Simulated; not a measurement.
# RbN: a trial structure relaxed, part 2 of 3

Aim: relax a trial structure of RbN and see where it ends.

DFT PBE, scalar-relativistic, plane waves, PAW. The steps go on from the part before.

### Step 5. Full relaxation

The end of the coarse run is made exact in the group found at a tolerance of 0.06 Å and reduced to its primitive cell.

input.yaml

```yaml
crystal:
  lattice:
    - [4.1082928438, 2.3719239793, 3.5274836546]
    - [-4.1082928438, 2.3719239793, 3.5274836546]
    - [0.0, -4.7438479585, 3.5274836546]
  atoms:
    - { symbol: Rb, position: [0.0, 0.0, 0.5] }
    - { symbol: Rb, position: [0.5, 0.0, 0.0] }
    - { symbol: Rb, position: [0.0, 0.5, 0.0] }
    - { symbol: "N", position: [0.5, 0.5, 0.0], spin: 2.03 }
    - { symbol: "N", position: [0.0, 0.5, 0.5], spin: 2.03 }
    - { symbol: "N", position: [0.5, 0.0, 0.5], spin: 2.03 }
basis:
  ecutwfc: 420
kpoints:
  mp_grid: { grid: [6, 6, 6] }
hamiltonian:
  xc: pbe
scf:
  occupations: { method: gaussian, width: 0.1 }
output:
  forces: true
  stress: true
  eigenvalues: true
  populations: true
  write_density: true
  write_potential: true
  elf: true
  volumetric_format: npy
magnetization:
  spin_polarized: true
relax:
  adjacent_minimum: "off"
  f_tol: 0.01
  max_steps: 80
  cell: { stress_tol: 0.05 }
```

On the command line:

```console
$ dft run input.yaml --threads 1 --pin off --max-ram 2560MiB --backend cpu --events-out ev --progress --plain --runs-dir out
```

The program printed:

```text
Warning: RAYON_NUM_THREADS=1 ignored (pool sized by the plan → 1); use --threads N
Engine: dft, x86_64-unknown-linux-gnu
Pseudopotentials: kind: paw
Pseudopotential: Rb, paw, valence charge 9, recommended cutoff 420 eV (normal), Rb.paw
Pseudopotential: N, paw, valence charge 5, recommended cutoff 420 eV (normal), N.paw
Functional definition: PBE
  parameter kappa = 0.804
  parameter beta = 0.06672455060314922
  exchange = pbe_x(kappa = kappa, mu = beta*pi^2/3)
  correlation = pbe_c(beta = beta)
Crystal: 6 atoms, lattice volume = 206.243 Å³
Basis set: ecut = 420 eV, 4043 PW (Γ), exchange–correlation on 80×80×80 points (8 copies of the dense FFT grid, shifted against one another)
Bands: 31, of which v1, the nominal top of the filled ones, is band 21 counted from 1 (20 counted from 0)
Symmetry: 12 space group operations
Space group: R-3m (ITA 166), of the structure as read, at distance tolerance 5.9e-5 Å
Magnetic group: BNS 166.97 (UNI 1327), of the structure as read, at distance tolerance 5.9e-5 Å
k-points: 32 of 216
Non-local potential: Rb, projectors of the file, l = 0: 3, l = 1: 2, l = 2: 2
Non-local potential: N, projectors of the file, l = 0: 2, l = 1: 2, l = 2: 1
PAW form: soft (Blöchl's): semilocal exchange-correlation on the pseudo side does not see the compensation charge
PAW one-centre angular grid: Rb, 110 points (default); XC on 64 Gauss nodes
PAW one-centre angular grid: N, 110 points (default); XC on 64 Gauss nodes
Initial density: superposition of atomic densities (chi_scale 0.1, normalization cell, long waves kept (reshape's long-wave potential 0.06 eV rms))
Starting moments: Σ|m| = 6.09 μB on 3 of 6 sites
Initial wavefunctions: pseudopotential atomic-orbital guess
Functional: x = pbe(κ = 0.804, μ = 0.2195149727645171), c = pbe(β = 0.06672455060314922)
SCF iter   1: F=—  HF=-10944.937203 eV  |F-HF|=—  |Δ(HF+E_count)|=         —  Δρ=2.13e-2 (↑1.96e-2 ↓2.13e-2)  dr2=4.91e0  dr2_m=4.42e-2  M=6.420 μB ∫|m|=6.716 μB  β_m=1.00  ethr=3.10e-3  ⟨swp⟩=10.8  Hψ=11194  notcnv=0
preconditioner: auto → Kerker (q_TF=auto, 2.093 Å⁻¹)  [metal: Δε(μ)=0.015 eV  Ē_g=11.531 eV  σ=0.100 eV  W_gap=0.08  n_scr=26 (ndim 8)  ℏωp=15.5 eV  f_vac=0.019  D(μ)=5.46/eV (n_scr^D=32)]
spin=Collinear: Kerker preconditioning applied to the charge; magnetization (m = ρ↑ − ρ↓) channel mixes plain (no charge-response kernel on spin).
SCF iter   2: F=—  HF=-10944.207451 eV  |F-HF|=—  |Δ(HF+E_count)|=   7.30e-1  Δρ=1.20e-2 (↑9.58e-3 ↓1.20e-2)  dr2=1.56e0  dr2_m=1.66e-2  M=6.086 μB ∫|m|=6.570 μB  β_m=0.30  ethr=3.10e-3  ⟨swp⟩=2.7  Hψ=3429  notcnv=0  defer=203
SCF iter   3: F=—  HF=-10943.896583 eV  |F-HF|=—  |Δ(HF+E_count)|=   3.11e-1  Δρ=8.05e-3 (↑5.01e-3 ↓8.05e-3)  dr2=5.50e-1  dr2_m=2.37e-2  M=6.003 μB ∫|m|=6.415 μB  β_m=0.30  ethr=3.10e-3  ⟨swp⟩=2.7  Hψ=2697  notcnv=0  defer=203
SCF iter   4: F=—  HF=-10943.767760 eV  |F-HF|=—  |Δ(HF+E_count)|=   1.29e-1  Δρ=4.79e-3 (↑4.79e-3 ↓3.54e-3)  dr2=1.10e-1  dr2_m=1.71e-2  M=6.000 μB ∫|m|=6.351 μB  β_m=0.30  ethr=1.31e-3  ⟨swp⟩=2.9  Hψ=3984  notcnv=0  defer=211
SCF iter   5: F=—  HF=-10943.782516 eV  |F-HF|=—  |Δ(HF+E_count)|=   1.48e-2  Δρ=3.57e-3 (↑3.57e-3 ↓2.49e-3)  dr2=5.11e-2  dr2_m=9.25e-3  M=6.000 μB ∫|m|=6.346 μB  β_m=0.30  ethr=2.63e-4  ⟨swp⟩=2.0  Hψ=2136  notcnv=0  defer=210
SCF iter   6: F=—  HF=-10943.804468 eV  |F-HF|=—  |Δ(HF+E_count)|=   2.20e-2  Δρ=2.22e-3 (↑2.22e-3 ↓1.80e-3)  dr2=1.00e-2  dr2_m=5.57e-3  M=6.000 μB ∫|m|=6.284 μB  β_m=0.30  ethr=1.22e-4  ⟨swp⟩=2.5  Hψ=3293  notcnv=0  defer=210
SCF iter   7: F=—  HF=-10943.816407 eV  |F-HF|=—  |Δ(HF+E_count)|=   1.19e-2  Δρ=2.37e-3 (↑1.23e-3 ↓2.37e-3)  dr2=9.69e-3  dr2_m=4.88e-3  M=6.000 μB ∫|m|=6.269 μB  β_m=0.30  ethr=2.38e-5  ⟨swp⟩=2.0  Hψ=3141  notcnv=0  defer=210
SCF iter   8: F=—  HF=-10943.823749 eV  |F-HF|=—  |Δ(HF+E_count)|=   7.34e-3  Δρ=1.77e-3 (↑1.21e-3 ↓1.77e-3)  dr2=2.20e-3  dr2_m=3.97e-3  M=6.000 μB ∫|m|=6.254 μB  β_m=0.30  ethr=2.31e-5  ⟨swp⟩=2.1  Hψ=3288  notcnv=0  defer=210
SCF iter   9: F=—  HF=-10943.827767 eV  |F-HF|=—  |Δ(HF+E_count)|=   4.02e-3  Δρ=1.43e-3 (↑1.17e-3 ↓1.43e-3)  dr2=3.73e-4  dr2_m=3.11e-3  M=6.000 μB ∫|m|=6.246 μB  β_m=0.30  ethr=5.23e-6  ⟨swp⟩=2.0  Hψ=3279  notcnv=0  defer=210
SCF iter  10: F=—  HF=-10943.831310 eV  |F-HF|=—  |Δ(HF+E_count)|=   3.54e-3  Δρ=1.18e-3 (↑1.18e-3 ↓1.04e-3)  dr2=2.48e-4  dr2_m=2.30e-3  M=6.001 μB ∫|m|=6.245 μB  β_m=0.30  ethr=8.89e-7  ⟨swp⟩=2.2  Hψ=3278  notcnv=0  defer=210
SCF iter  11: F=—  HF=-10943.832917 eV  |F-HF|=—  |Δ(HF+E_count)|=   1.61e-3  Δρ=1.11e-3 (↑7.58e-4 ↓1.11e-3)  dr2=1.84e-4  dr2_m=1.64e-3  M=6.000 μB ∫|m|=6.244 μB  β_m=0.30  ethr=5.91e-7  ⟨swp⟩=2.1  Hψ=3017  notcnv=0  defer=210
Mixer restart at iter 11: flushing history
spin-set hold released at iteration 11 (site moments contracting): the magnetisation degrees of freedom join the quasi-Newton model from the next iteration; the mixer history was flushed
SCF iter  12: F=—  HF=-10943.834080 eV  |F-HF|=—  |Δ(HF+E_count)|=   1.16e-3  Δρ=9.92e-4 (↑5.73e-4 ↓9.92e-4)  dr2=2.71e-4  dr2_m=1.15e-3  M=6.000 μB ∫|m|=6.243 μB  β_m=0.47  ethr=4.39e-7  ⟨swp⟩=2.0  Hψ=2917  notcnv=0  defer=210
SCF iter  13: F=—  HF=-10943.836409 eV  |F-HF|=—  |Δ(HF+E_count)|=   2.33e-3  Δρ=4.13e-4 (↑1.46e-4 ↓4.13e-4)  dr2=3.11e-4  dr2_m=1.32e-4  M=6.001 μB ∫|m|=6.238 μB  β_m=0.82  ethr=4.39e-7  ⟨swp⟩=2.2  Hψ=3018  notcnv=0  defer=210
SCF iter  14: F=—  HF=-10943.836634 eV  |F-HF|=—  |Δ(HF+E_count)|=   2.25e-4  Δρ=1.48e-4 (↑5.14e-5 ↓1.48e-4)  dr2=1.17e-4  dr2_m=1.14e-5  M=6.000 μB ∫|m|=6.235 μB  β_m=0.91  ethr=4.39e-7  ⟨swp⟩=2.0  Hψ=3100  notcnv=0  defer=210
SCF iter  15: F=—  HF=-10943.836671 eV  |F-HF|=—  |Δ(HF+E_count)|=   3.72e-5  Δρ=1.34e-4 (↑4.35e-5 ↓1.34e-4)  dr2=4.85e-5  dr2_m=8.91e-6  M=6.000 μB ∫|m|=6.234 μB  β_m=0.96  ethr=2.78e-7  ⟨swp⟩=2.0  Hψ=2669  notcnv=0  defer=210
SCF iter  16: F=—  HF=-10943.836504 eV  |F-HF|=—  |Δ(HF+E_count)|=   1.67e-4  Δρ=1.32e-4 (↑5.36e-5 ↓1.32e-4)  dr2=3.28e-5  dr2_m=9.15e-6  M=6.000 μB ∫|m|=6.233 μB  β_m=0.98  ethr=1.15e-7  ⟨swp⟩=2.0  Hψ=3091  notcnv=0  defer=214
SCF iter  17: F=—  HF=-10943.836533 eV  |F-HF|=—  |Δ(HF+E_count)|=   2.87e-5  Δρ=1.23e-4 (↑1.92e-5 ↓1.23e-4)  dr2=2.25e-5  dr2_m=8.08e-6  M=6.000 μB ∫|m|=6.233 μB  β_m=0.99  ethr=7.81e-8  ⟨swp⟩=2.1  Hψ=2954  notcnv=0  defer=214
SCF iter  18: F=—  HF=-10943.836562 eV  |F-HF|=—  |Δ(HF+E_count)|=   2.93e-5  Δρ=1.19e-4 (↑1.64e-5 ↓1.19e-4)  dr2=1.94e-5  dr2_m=7.63e-6  M=6.000 μB ∫|m|=6.233 μB  β_m=0.13  ethr=5.35e-8  ⟨swp⟩=2.0  Hψ=2932  notcnv=0  defer=214
SCF iter  19: F=—  HF=-10943.836587 eV  |F-HF|=—  |Δ(HF+E_count)|=   2.49e-5  Δρ=1.16e-4 (↑1.94e-5 ↓1.16e-4)  dr2=1.84e-5  dr2_m=7.34e-6  M=6.000 μB ∫|m|=6.233 μB  β_m=0.27  ethr=4.62e-8  ⟨swp⟩=2.0  Hψ=2929  notcnv=0  defer=214
SCF iter  20: F=—  HF=-10943.836627 eV  |F-HF|=—  |Δ(HF+E_count)|=   4.00e-5  Δρ=1.10e-4 (↑1.92e-5 ↓1.10e-4)  dr2=1.64e-5  dr2_m=6.67e-6  M=6.000 μB ∫|m|=6.233 μB  β_m=0.15  ethr=4.39e-8  ⟨swp⟩=2.0  Hψ=3001  notcnv=0  defer=214
SCF iter  21: F=—  HF=-10943.836683 eV  |F-HF|=—  |Δ(HF+E_count)|=   5.59e-5  Δρ=1.02e-4 (↑2.03e-5 ↓1.02e-4)  dr2=1.39e-5  dr2_m=5.84e-6  M=6.000 μB ∫|m|=6.234 μB  β_m=0.12  ethr=3.90e-8  ⟨swp⟩=2.8  Hψ=3720  notcnv=0  defer=214
SCF iter  22: F=—  HF=-10943.836759 eV  |F-HF|=—  |Δ(HF+E_count)|=   7.66e-5  Δρ=8.90e-5 (↑2.29e-5 ↓8.90e-5)  dr2=1.10e-5  dr2_m=4.72e-6  M=6.000 μB ∫|m|=6.233 μB  β_m=0.44  ethr=3.31e-8  ⟨swp⟩=3.0  Hψ=3984  notcnv=0  defer=214
SCF iter  23: F=—  HF=-10943.836923 eV  |F-HF|=—  |Δ(HF+E_count)|=   1.63e-4  Δρ=6.38e-5 (↑2.98e-5 ↓6.38e-5)  dr2=7.11e-6  dr2_m=3.72e-6  M=6.000 μB ∫|m|=6.233 μB  β_m=0.88  ethr=2.62e-8  ⟨swp⟩=4.1  Hψ=5006  notcnv=0  defer=214
SCF iter  24: F=—  HF=-10943.836921 eV  |F-HF|=—  |Δ(HF+E_count)|=   1.46e-6  Δρ=4.03e-5 (↑1.53e-5 ↓4.03e-5)  dr2=4.06e-6  dr2_m=1.21e-6  M=6.000 μB ∫|m|=6.233 μB  β_m=0.94  ethr=1.69e-8  ⟨swp⟩=3.0  Hψ=4139  notcnv=0  defer=208
SCF iter  25: F=—  HF=-10943.836925 eV  |F-HF|=—  |Δ(HF+E_count)|=   4.19e-6  Δρ=1.29e-5 (↑5.49e-6 ↓1.29e-5)  dr2=1.26e-6  dr2_m=7.45e-8  M=6.000 μB ∫|m|=6.232 μB  β_m=0.97  ethr=9.66e-9  ⟨swp⟩=3.0  Hψ=3980  notcnv=0  defer=208
SCF iter  26: F=—  HF=-10943.836922 eV  |F-HF|=—  |Δ(HF+E_count)|=   3.08e-6  Δρ=2.00e-5 (↑3.05e-6 ↓2.00e-5)  dr2=1.06e-6  dr2_m=1.88e-7  M=6.000 μB ∫|m|=6.232 μB  β_m=0.99  ethr=3.01e-9  ⟨swp⟩=3.5  Hψ=4614  notcnv=0  defer=208
SCF iter  27: F=—  HF=-10943.836924 eV  |F-HF|=—  |Δ(HF+E_count)|=   1.98e-6  Δρ=1.52e-5 (↑2.82e-6 ↓1.52e-5)  dr2=4.17e-7  dr2_m=9.52e-8  M=6.000 μB ∫|m|=6.232 μB  β_m=0.88  ethr=2.53e-9  ⟨swp⟩=3.4  Hψ=4606  notcnv=0  defer=208
iter 28 did not close the SCF: its close was put off until two iterations running show no level that it waits for move by more than its bar (scf_convergence_deferred on its scf_iter line)
SCF iter  28: F=-10943.836926 eV  HF=-10943.836926 eV  |F-HF|=1.44e-8  |Δ(HF+E_count)|=   1.77e-6  Δρ=4.96e-6 (↑9.32e-7 ↓4.96e-6)  dr2=4.30e-8  dr2_m=1.21e-8  M=6.000 μB ∫|m|=6.232 μB  β_m=0.94  ethr=2.38e-10  ⟨swp⟩=15.4  Hψ=17761  notcnv=0
iter 29 did not close the SCF: its close was put off until two iterations running show no level that it waits for move by more than its bar (scf_convergence_deferred on its scf_iter line)
SCF iter  29: F=-10943.836926 eV  HF=-10943.836926 eV  |F-HF|=2.84e-10  |Δ(HF+E_count)|=   2.44e-7  Δρ=7.94e-7 (↑4.08e-7 ↓7.94e-7)  dr2=8.69e-9  dr2_m=2.53e-10  M=6.000 μB ∫|m|=6.232 μB  β_m=0.97  ethr=1.02e-10  ⟨swp⟩=8.0  Hψ=14447  notcnv=0
SCF iter  30: F=-10943.836926 eV  HF=-10943.836926 eV  |F-HF|=2.82e-10  |Δ(HF+E_count)|=   2.66e-9  Δρ=6.35e-7 (↑1.99e-7 ↓6.35e-7)  dr2=1.73e-9  dr2_m=1.76e-10  M=6.000 μB ∫|m|=6.232 μB  ethr=2.07e-11  ⟨swp⟩=6.4  Hψ=11771  notcnv=0
SCF 1 converged in 30 iterations: F = -10943.836926 eV  dr2 = 1.73e-9
relax step   1: F+E_penalty+E_count = -10943.83692627 eV  Δ(F+E_penalty+E_count) = +0.000e0 eV  max|allowed force component| = 4.357e-30 eV/Å  Δτ_max = 0.0000 Å  P = +0.143 GPa  Ω = 206.243 Å³  (30 SCF iters, dr2 threshold 1.00e-7 eV, accepted)
[... 23 lines left out ...]
relax step   2: F+E_penalty+E_count = -10943.83666753 eV  Δ(F+E_penalty+E_count) = +2.587e-4 eV  max|allowed force component| = 1.916e-29 eV/Å  Δτ_max = 0.0000 Å  P = +0.041 GPa  Ω = 208.271 Å³  energy of the carried Pulay correction = -1.675e-3 eV  (13 SCF iters, dr2 threshold 7.55e-8 eV, accepted)
[... 19 lines left out ...]
relax step   3: F+E_penalty+E_count = -10943.83613701 eV  Δ(F+E_penalty+E_count) = +5.305e-4 eV  max|allowed force component| = 8.415e-30 eV/Å  Δτ_max = 0.0000 Å  P = -0.013 GPa  Ω = 209.415 Å³  energy of the carried Pulay correction = -2.627e-3 eV  (12 SCF iters, dr2 threshold 1.18e-8 eV, accepted)
[... 16 lines left out ...]
relax step   4: F+E_penalty+E_count = -10943.83653737 eV  Δ(F+E_penalty+E_count) = -4.004e-4 eV  max|allowed force component| = 1.420e-29 eV/Å  Δτ_max = 0.0000 Å  P = -0.001 GPa  Ω = 209.213 Å³  energy of the carried Pulay correction = -2.502e-3 eV  (11 SCF iters, dr2 threshold 6.99e-9 eV, accepted)
[... 15 lines left out ...]
relax step   5: F+E_penalty+E_count = -10943.83655062 eV  Δ(F+E_penalty+E_count) = -1.326e-5 eV  max|allowed force component| = 1.578e-29 eV/Å  Δτ_max = 0.0000 Å  P = -0.000 GPa  Ω = 209.217 Å³  energy of the carried Pulay correction = -2.523e-3 eV  (10 SCF iters, accepted)
[... 14 lines left out ...]
relax step   6: F+E_penalty+E_count = -10943.83959450 eV  Δ(F+E_penalty+E_count) = -3.044e-3 eV  max|allowed force component| = 9.677e-30 eV/Å  Δτ_max = 0.0000 Å  P = +0.024 GPa  Ω = 209.217 Å³  stress off target by 3.65e-2 GPa  SCF on the basis re-selected at this cell (its energy is not comparable with the rows above)  (10 SCF iters)
basis re-selected at this cell: Δ(F+E_penalty+E_count) = -3.044e-3 eV, ΔP = +0.024 GPa vs the last step (what re-selecting the basis moved, of the pressure what is left beyond the Pulay correction that the steps carried, after the strain that the cell walked since its last selection, with what the two solves' SCF thresholds leave and, on support functions, any second-order correction that the steps lacked; it is no measure of the basis error at this ecutwfc). This SCF's stress stands 3.65e-2 GPa from its target on what of the cell is left free (relax.cell.stress_tol is 5.00e-2 GPa) and its largest allowed force component is 9.68e-30 eV/Å (relax.f_tol is 1.00e-2 eV/Å): within both
SCF converged after 10 iterations
Magnetization: 6.0006 μB (24.0003 up, 17.9997 down)
Absolute magnetization: 6.2403 μB (∫|ρ↑−ρ↓|, with the PAW one-centre terms)
Spin contamination: 0.1082 ħ² per cell (⟨S²⟩ above its minimum at these occupations)
Per-site moments (μB) at R_I (Å): [(0.01940642286413129, 1.2246564364449728), (0.019406422864132047, 1.2246564364449726), (0.019406422864132, 1.2246564364449726), (1.845693706958136, 1.2246564364449728), (1.845693706958138, 1.2246564364449726), (1.8456937069581378, 1.2246564364449726)]
Free energy (F): -10943.839594 eV
Harris-Foulkes:  -10943.839594 eV  (|F-HF|=7.28e-12)
Internal energy: -10943.807274 eV  (E = F + TS)
E sigma→0 (E₀):  -10943.823434 eV
Entropy (-TS):   -0.032321 eV (-5.387 meV/atom)
Fermi energy:    2.785746 eV
--- Per-component energies (eV) ---
  E_band       = -343.446430
  E_kinetic    = 945.985652
  E_local      = -2613.457737  (includes V_loc(G=0)·N_el)
  E_nonlocal   = 662.500089
  E_hartree    = 728.555172
  E_xc         = -565.104651
  E_vxc        = -629.935906  (∫ρ·V_xc dr)
  E_paw        = -8233.253141  (= ΣΔE_a)
  E_vpaw       = -165.649066  (= ΣTr[D̂ρ^β])
  E_aug_tail   = 0.000250  (compensation charges beyond the density's cutoff)
  E_ewald      = -1869.032908
  E_smearing   = -0.032321  (= −TS)
  E_closure    = -0.000000  (closes the sum)
  Σ components = -10943.839594   (vs F -10943.839594, Δ=0.00e0)
--- Forces (eV/Å), atoms counted from 1 ---
  atom   1  Rb     0.00000000    -0.00000000     0.00000000
  atom   2  Rb     0.00000000    -0.00000000     0.00000000
  atom   3  Rb    -0.00000000     0.00000000     0.00000000
  atom   4  N      0.00000000     0.00000000     0.00000000
  atom   5  N      0.00000000     0.00000000    -0.00000000
  atom   6  N      0.00000000     0.00000000     0.00000000
  max |Σ_I F_I| component: 1.19e-29 eV/Å
--- Stress (GPa, compression-positive) ---
        0.036511      -0.000000       0.000000
       -0.000000       0.036511      -0.000000
        0.000000      -0.000000      -0.001069
  P = ⅓ Tr σ = 0.0240 GPa (0.240 kbar)
--- Band table (eV; the first three rows and the last of 64) ---
  k-point 0 ↑: bands = ["-24.5544", "-24.5042", "-24.5042", "-10.6116", "-10.5326", "-10.5326", "-9.0314", "-8.9620", "-8.9620", "-8.5544", "-8.5544", "-8.5274", "-8.5194", "-8.5194", "-8.5103", "0.5118", "0.5720", "0.5720", "0.9644", "0.9968", "0.9968", "1.2957", "1.2957", "1.3524", "2.8930", "6.4536", "6.5643", "6.5643", "6.7334", "8.8603", "8.9125"]
[... 3 lines left out ...]
--- Relaxed structure (5 steps of the walk, 5 accepted, 1 SCFs on fresh bases) ---
  F+E_penalty+E_count = -10943.83959450 eV   max|allowed force component| = 9.677e-30 eV/Å   (the final SCF, on the basis selected at the relaxed cell)
  cell:  # Å, volume = 209.2167 Å³
    - [4.15580262192403, 2.3993537624833134, 3.49700185737412]
    - [-4.15580262192403, 2.3993537624833134, 3.49700185737412]
    - [-7.821834121893645e-34, -4.7987075249170585, 3.4970018574081294]
  atoms:
    - { symbol: Rb, position: [-2.7755575615628914e-17, -2.7755575615628914e-17, 0.5] }
    - { symbol: Rb, position: [0.5, 0.0, 2.7755575615628914e-17] }
    - { symbol: Rb, position: [0.0, 0.5, 2.7755575615628914e-17] }
    - { symbol: N, position: [0.5, 0.5, 5.551115123125783e-17] }
    - { symbol: N, position: [5.551115123125783e-17, 0.5, 0.5000000000000001] }
    - { symbol: N, position: [0.5, 5.551115123125783e-17, 0.5000000000000001] }
--- Löwdin populations: 6 sites ---
  site symbol       q [e]    m [muB]
     0     Rb      8.2403    -0.0566
     1     Rb      8.2403    -0.0566
     2     Rb      8.2403    -0.0566
     3      N      5.6733     2.0715
     4      N      5.6733     2.0715
     5      N      5.6733     2.0715
  spilling = 0.006167 (of n_electrons = 42.000000)
```

It took 4.5 min on 1 thread of Intel Xeon at 2.70GHz, shared host; peak memory 0.64 GiB.

Step by step:

| step | energy from step 1 (eV/cell) | largest force component (eV/Å) | pressure (GPa) | volume (Å³) |
| --- | --- | --- | --- | --- |
| 1 | 0.0000 | 0.0000 | 0.14 | 206.24 |
| 2 | 0.0003 | 0.0000 | 0.04 | 208.27 |
| 3 | 0.0008 | 0.0000 | -0.01 | 209.41 |
| 4 | 0.0004 | 0.0000 | 0.00 | 209.21 |
| 5 | 0.0004 | 0.0000 | 0.00 | 209.22 |
| 6 | -0.0027 | 0.0000 | 0.02 | 209.22 |

Step 1 is the start. Step 6 repeats the geometry before it on a plane-wave basis chosen anew for that cell, so its energy need not be comparable with the rows above.

Lengths and angles in the start's conventional setting:

|  | before | after | change |
| --- | --- | --- | --- |
| a (Å) | 8.217 | 8.312 | +1.2 % |
| b (Å) | 8.217 | 8.312 | +1.2 % |
| c (Å) | 10.582 | 10.491 | -0.9 % |
| volume (Å³/atom) | 34.37 | 34.87 | +1.4 % |
| shortest distance (Å) | 2.956 | 2.969 | +0.4 % |
| space group (0.01 Å) | R-3m | R-3m | same |

The run keeps the 12 symmetry operations of the start, so it could not have lowered the symmetry.

By site:

```
atom  moment in the atom's sphere (μB)  Löwdin electrons
 Rb1                              0.02              8.24
 Rb2                              0.02              8.24
 Rb3                              0.02              8.24
  N4                              1.85              5.67
  N5                              1.85              5.67
  N6                              1.85              5.67
```

The Löwdin counts miss 0.26 of the 42 electrons, which the atomic orbitals do not span, so they are no charges.

The maps below are laid out on this run's own conventional cell (a, b, c = 8.312, 8.312, 10.491 Å).

Density in a lattice plane of the grid's cell (edges 8.31 and 10.49 Å, at 0.167 of the third edge), which holds Rb and N.

Ten even steps from '0' (0.00 e/Å³) to '9' (3.45 e/Å³):
```
00000000000000000000
00000000000000000000
00000000000000000000
00000000000000000000
00000011000000001100
00000267300000026830
00000289400000028940
00000022100000002210
00000000000000000000
00000000000000000000
00000000000000000000
00000000000000000000
00000000000000000000
00000000000000000000
00000122100000012210
00000355510000035551
00001454510000145451
00000144200000014420
00000000000000000000
00000000000000000000
```
Columns run along the first of these edges and rows up along the second, over one cell in 20 and 20 even steps from the bottom left corner. Atoms in the plane (fractional): Rb at (0.33, 0.17), Rb at (0.83, 0.17), N at (0.33, 0.67), N at (0.83, 0.67).

ELF in the same plane.

Ten even steps from '0' (0.00) to '9' (0.87):
```
00100000013443100000
25530000001111000000
47751000000000000000
26630134210000023310
01101699751000378983
20016987983002698798
40027964983001796498
20015899950000389986
00001356301452025642
00000000003775100000
01100000003664100000
23321000000121000000
45642000000000000001
25530023200000013310
01201799961000489983
20007975994002897599
40028941993001894199
20016999950010399998
00001466301452025652
00000000003664100000
```
Columns run along the first of these edges and rows up along the second, over one cell in 20 and 20 even steps from the bottom left corner. Atoms in the plane (fractional): Rb at (0.33, 0.17), Rb at (0.83, 0.17), N at (0.33, 0.67), N at (0.83, 0.67).

Both are smooth fields of the valence electrons: close to the nuclei they are not physical.

Spin density (up less down) in a lattice plane of the grid's cell (edges 8.31 and 10.49 Å, at 0.167 of the third edge), which holds Rb and N.

Ten even steps from '0' (0.00 e/Å³) to '9' (1.53 e/Å³):
```
00000000000000000000
00000000000000000000
00000000000000000000
00000000000000000000
00000011000000001100
00000158300000027720
00000298300000027940
00000022100000001210
00000000000000000000
00000000000000000000
00000000000000000000
00000000000000000000
00000000000000000000
00000000000000000000
00000000000000000000
00000000000000000000
00000000000000000000
00000000000000000000
00000000000000000000
00000000000000000000
```
Columns run along the first of these edges and rows up along the second, over one cell in 20 and 20 even steps from the bottom left corner. Atoms in the plane (fractional): Rb at (0.33, 0.17), Rb at (0.83, 0.17), N at (0.33, 0.67), N at (0.83, 0.67).

The highest ELF values outside the cores: 0.90 beside N, off the lines to its neighbours, 0.8 Å from N.

(Continued in part 3 of 3.)
